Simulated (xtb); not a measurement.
# TiH3 (SMILES [H][Ti]([H])[H]): a chain of runs

We compute an optimisation with harmonic vibrations (doublet TiH3, GFN2-xTB), then an optimisation with harmonic vibrations (doublet [TiH2]−, GFN2-xTB) of H3Ti and its partners. 

Program for the calculation: xtb 6.7.1 later snapshot.

1 further run of the same task is left out (set aside as unsound or not needed).

## 1. The molecule

TiH3 has 4 atoms, charge 0, and is taken as a doublet. SMILES: `[H][Ti]([H])[H]`. Geometry: a GFN2-xTB relaxation, a rough one for these elements and not checked as a minimum. The run starts from this shape.

Bond lengths: Ti1–H2 1.695 Å, Ti1–H3 1.695 Å, Ti1–H4 1.695 Å. Angles: H2–Ti1–H3 120.0°, H2–Ti1–H4 120.0°, H3–Ti1–H4 120.0°.

## 2. An optimisation with harmonic vibrations at GFN2-xTB (ALPB dmso) (run 1)

File start.xyz:

```xyz
4
H3Ti
Ti    -0.00013000     0.00007000     0.00014000
H      1.69460000    -0.02798000     0.01296000
H     -0.82313000     1.48187000    -0.01756000
H     -0.87135000    -1.45396000     0.00446000
```

Command:

```
$ xtb start.xyz --alpb dmso -u 1 --ohess --gfn 2 | tee xtb.out
```

What it wrote:

```text
* xtb version 6.7.1
[...]
      * Solvation model:               ALPB
        Solvent                        dmso
[...]
        Solvent mass                       7.8130E+01 g/mol
[...]
          :  # basis functions                  13          :
[...]
          :  # electrons                         7          :
[...]
          :  Hamiltonian                  GFN2-xTB          :
[...]
          :  net charge                          0          :
          :  unpaired electrons                  1          :
[...]
   *** convergence criteria satisfied after 9 iterations ***
[...]
   *** GEOMETRY OPTIMIZATION CONVERGED AFTER 5 ITERATIONS ***
[...]
   *** convergence criteria satisfied after 3 iterations ***
[...]
         ::                     SUMMARY                     ::
         :::::::::::::::::::::::::::::::::::::::::::::::::::::
         :: total energy              -3.126638937139 Eh    ::
         :: w/o Gsasa/hb/shift        -3.105173185391 Eh    ::
         :: gradient norm              0.000176443289 Eh/a0 ::
         :: HOMO-LUMO gap              0.331251742490 eV    ::
         ::.................................................::
         :: SCC energy                -3.134918883623 Eh    ::
         :: -> isotropic ES            0.013952742768 Eh    ::
         :: -> anisotropic ES          0.007723946396 Eh    ::
         :: -> anisotropic XC          0.011229224109 Eh    ::
         :: -> dispersion             -0.002152450500 Eh    ::
         :: -> Gsolv                  -0.022464075920 Eh    ::
         ::    -> Gelec               -0.000998324173 Eh    ::
         ::    -> Gsasa               -0.016475173045 Eh    ::
         ::    -> Ghb                 -0.012185272751 Eh    ::
         ::    -> Gshift               0.007194694049 Eh    ::
[...]
         4        0.9977           -0.3396538              -9.2424 (HOMO)
         5        0.0012           -0.3274805              -8.9112 (LUMO)
[...]
     #   Z          covCN         q      C6AA      α(0)
     1  22          2.566     0.895   131.034    28.023
     2   1          0.855    -0.299    22.512     7.434
     3   1          0.856    -0.298    22.428     7.420
     4   1          0.855    -0.298    22.455     7.424
[...]
     #   Z sym  total        # sym  WBO       # sym  WBO       # sym  WBO
 ---------------------------------------------------------------------------
     1  22      2.387 --     3      0.796     4      0.796     2      0.795
Molecule has the following symmetry elements: (C3) 3*(C2) (S3) 4*(sigma)
It seems to be the D3h point group
     2   1      0.911 --     1      0.795
     3   1      0.911 --     1      0.796
     4   1      0.911 --     1      0.796
 ---------------------------------------------------------------------------
[...]
molecular dipole:
                 x           y           z       tot (Debye)
 q only:       -0.005       0.001       0.001
   full:       -0.007       0.002       0.003       0.020
molecular quadrupole (traceless):
[...]
 projected vibrational frequencies (cm⁻¹)
eigval :       -0.00    -0.00    -0.00    -0.00     0.00     0.00
eigval :      434.65   658.02   690.91  1257.00  1261.17  1323.21
 reduced masses (amu)
    1:      1.31    2:      2.71    3:      9.72    4:      1.11    5:      2.62    6:      1.44
    7:      1.07    8:      1.05    9:      1.05   10:      1.03   11:      1.02   12:      1.01
 IR intensities (km·mol⁻¹)
    1:      0.00    2:      0.00    3:      0.00    4:      0.00    5:      0.00    6:      0.00
    7:   1115.20    8:    811.56    9:    791.30   10:    652.30   11:    625.49   12:      0.43
[...]
         ::                  THERMODYNAMIC                  ::
         :::::::::::::::::::::::::::::::::::::::::::::::::::::
         :: total free energy          -3.134407392589 Eh   ::
         ::.................................................::
         :: total energy               -3.126638933684 Eh   ::
         :: zero point energy           0.012814600542 Eh   ::
         :: G(RRHO) w/o ZPVE           -0.020583059447 Eh   ::
         :: G(RRHO) contrib.           -0.007768458905 Eh   ::
         :::::::::::::::::::::::::::::::::::::::::::::::::::::
[...]
          | TOTAL ENERGY               -3.126638933684 Eh   |
          | TOTAL ENTHALPY             -3.109486761049 Eh   |
          | TOTAL FREE ENERGY          -3.134407392589 Eh   |
          | GRADIENT NORM               0.000176437302 Eh/α |
[...]
```

Standard error:

```text
normal termination of xtb
```

It also wrote vibspectrum:

```text
$vibrational spectrum
#  mode     symmetry     wave number   IR intensity    selection rules
#                         cm**(-1)      (km*mol⁻¹)        IR
     1                      -0.00         0.00000          -
     2                      -0.00         0.00000          -
     3                      -0.00         0.00000          -
     4                      -0.00         0.00000          -
     5                       0.00         0.00000          -
     6                       0.00         0.00000          -
     7        a            434.65      1115.20309         YES
     8        a            658.02       811.56054         YES
     9        a            690.91       791.30182         YES
    10        a           1257.00       652.30035         YES
    11        a           1261.17       625.49419         YES
    12        a           1323.21         0.42765         YES
$end
```

Wall time 0.029 s (1 thread of Arm Neoverse V2, shared host).

## 3. [TiH2]−: an optimisation with harmonic vibrations at GFN2-xTB (ALPB dmso) (run 2)

File .CHRG:

```
-1
```

File .UHF:

```
1
```

File start.xyz:

```xyz
3
H2Ti
Ti    -0.000130     0.000070     0.000140
H      1.694600    -0.027980     0.012960
H     -0.823130     1.481870    -0.017560
```

Command:

```
$ xtb start.xyz --gfn 2 --alpb dmso --ohess --parallel 1 > out.txt
```

What it wrote:

```text
* xtb version 6.7.1
[...]
      * Solvation model:               ALPB
        Solvent                        dmso
[...]
        Solvent mass                       7.8130E+01 g/mol
[...]
          :  # basis functions                  12          :
[...]
          :  # electrons                         7          :
[...]
          :  Hamiltonian                  GFN2-xTB          :
[...]
          :  net charge                         -1          :
          :  unpaired electrons                  1          :
[...]
   *** convergence criteria satisfied after 13 iterations ***
[...]
   *** GEOMETRY OPTIMIZATION CONVERGED AFTER 5 ITERATIONS ***
[...]
   *** convergence criteria satisfied after 3 iterations ***
[...]
         ::                     SUMMARY                     ::
         :::::::::::::::::::::::::::::::::::::::::::::::::::::
         :: total energy              -2.767714353720 Eh    ::
         :: w/o Gsasa/hb/shift        -2.747286075563 Eh    ::
         :: gradient norm              0.000157625966 Eh/a0 ::
         :: HOMO-LUMO gap              0.146179293140 eV    ::
         ::.................................................::
         :: SCC energy                -2.775873307976 Eh    ::
         :: -> isotropic ES            0.097916323825 Eh    ::
         :: -> anisotropic ES          0.010363003727 Eh    ::
         :: -> anisotropic XC         -0.001809575767 Eh    ::
         :: -> dispersion             -0.001554188340 Eh    ::
         :: -> Gsolv                  -0.100919102266 Eh    ::
         ::    -> Gelec               -0.080490824109 Eh    ::
         ::    -> Gsasa               -0.018829866326 Eh    ::
         ::    -> Ghb                 -0.008793105880 Eh    ::
         ::    -> Gshift               0.007194694049 Eh    ::
[...]
         4        1.4380           -0.2688533              -7.3159 (HOMO)
         5        0.0787           -0.2634814              -7.1697 (LUMO)
[...]
     #   Z          covCN         q      C6AA      α(0)
     1  22          1.742    -0.367   237.644    37.744
     2   1          0.871    -0.317    25.841     7.960
     3   1          0.871    -0.316    25.755     7.947
[...]
     #   Z sym  total        # sym  WBO       # sym  WBO       # sym  WBO
 ---------------------------------------------------------------------------
     1  22      1.712 --     3      0.856     2      0.856
     2   1      0.898 --     1      0.856
     3   1      0.898 --     1      0.856
 ---------------------------------------------------------------------------
[...]
molecular dipole:
                 x           y           z       tot (Debye)
 q only:       -0.529      -0.881       0.003
   full:       -1.089      -1.815       0.006       5.380
molecular quadrupole (traceless):
[...]
 projected vibrational frequencies (cm⁻¹)
eigval :       -0.00    -0.00    -0.00     0.00     0.00     0.00
eigval :      319.25  1309.83  1554.19
 reduced masses (amu)
    1:      1.04    2:      1.02    3:     14.77    4:     37.06    5:     11.94    6:      1.01
    7:      1.04    8:      1.04    9:      1.01
 IR intensities (km·mol⁻¹)
    1:    147.45    2:    568.34    3:     23.64    4:     19.39    5:     31.92    6:    580.47
    7:    840.33    8:   1190.18    9:     30.69
[...]
         ::                  THERMODYNAMIC                  ::
         :::::::::::::::::::::::::::::::::::::::::::::::::::::
         :: total free energy          -2.781057051358 Eh   ::
         ::.................................................::
         :: total energy               -2.767714350209 Eh   ::
         :: zero point energy           0.007252024437 Eh   ::
         :: G(RRHO) w/o ZPVE           -0.020594725586 Eh   ::
         :: G(RRHO) contrib.           -0.013342701149 Eh   ::
         :::::::::::::::::::::::::::::::::::::::::::::::::::::
[...]
          | TOTAL ENERGY               -2.767714350209 Eh   |
          | TOTAL ENTHALPY             -2.756274280750 Eh   |
          | TOTAL FREE ENERGY          -2.781057051358 Eh   |
          | GRADIENT NORM               0.000157610961 Eh/α |
[...]
```

Standard error:

```text
normal termination of xtb
```

It also wrote vibspectrum:

```text
$vibrational spectrum
#  mode     symmetry     wave number   IR intensity    selection rules
#                         cm**(-1)      (km*mol⁻¹)        IR
     1                      -0.00         0.00000          -
     2                      -0.00         0.00000          -
     3                      -0.00         0.00000          -
     4                       0.00         0.00000          -
     5                       0.00         0.00000          -
     6                       0.00         0.00000          -
     7        a            319.25       840.32853         YES
     8        a           1309.83      1190.17645         YES
     9        a           1554.19        30.68843         YES
$end
```

Run time: 0.025 s. Hardware: 1 thread of Arm Neoverse V2, shared host.

## 4. What came out

```
                                       quantity          value
       run 1, GFN2-xTB: total energy at the end    -3.12664 Eh
                 run 1, GFN2-xTB: dipole moment         0.02 D
   run 1, GFN2-xTB: HOMO energy (partly filled)       -9.24 eV
                   run 1, GFN2-xTB: LUMO energy       -8.91 eV
             run 1, GFN2-xTB: dispersion energy   -5.65 kJ/mol
    run 1, GFN2-xTB: solvent term in the energy   -59.0 kJ/mol
run 1, GFN2-xTB: mean polarisability (D4 model)     50.3 bohr³
    run 1, GFN2-xTB: lowest harmonic wavenumber       435 cm⁻¹
   run 1, GFN2-xTB: highest harmonic wavenumber      1323 cm⁻¹
             run 1, GFN2-xTB: zero-point energy    33.6 kJ/mol
               [TiH2]−: total energy at the end    -2.76771 Eh
           [TiH2]−: HOMO energy (partly filled)       -7.32 eV
                           [TiH2]−: LUMO energy       -7.17 eV
                     [TiH2]−: dispersion energy   -4.08 kJ/mol
            [TiH2]−: solvent term in the energy  -265.0 kJ/mol
        [TiH2]−: mean polarisability (D4 model)     53.7 bohr³
            [TiH2]−: lowest harmonic wavenumber       319 cm⁻¹
           [TiH2]−: highest harmonic wavenumber      1554 cm⁻¹
                     [TiH2]−: zero-point energy    19.0 kJ/mol
```

What this shows: All 6 modes (run 1, GFN2-xTB) are real, so the shape is a minimum at this level. All 3 modes ([TiH2]−) are real, so the shape is a minimum at this level.
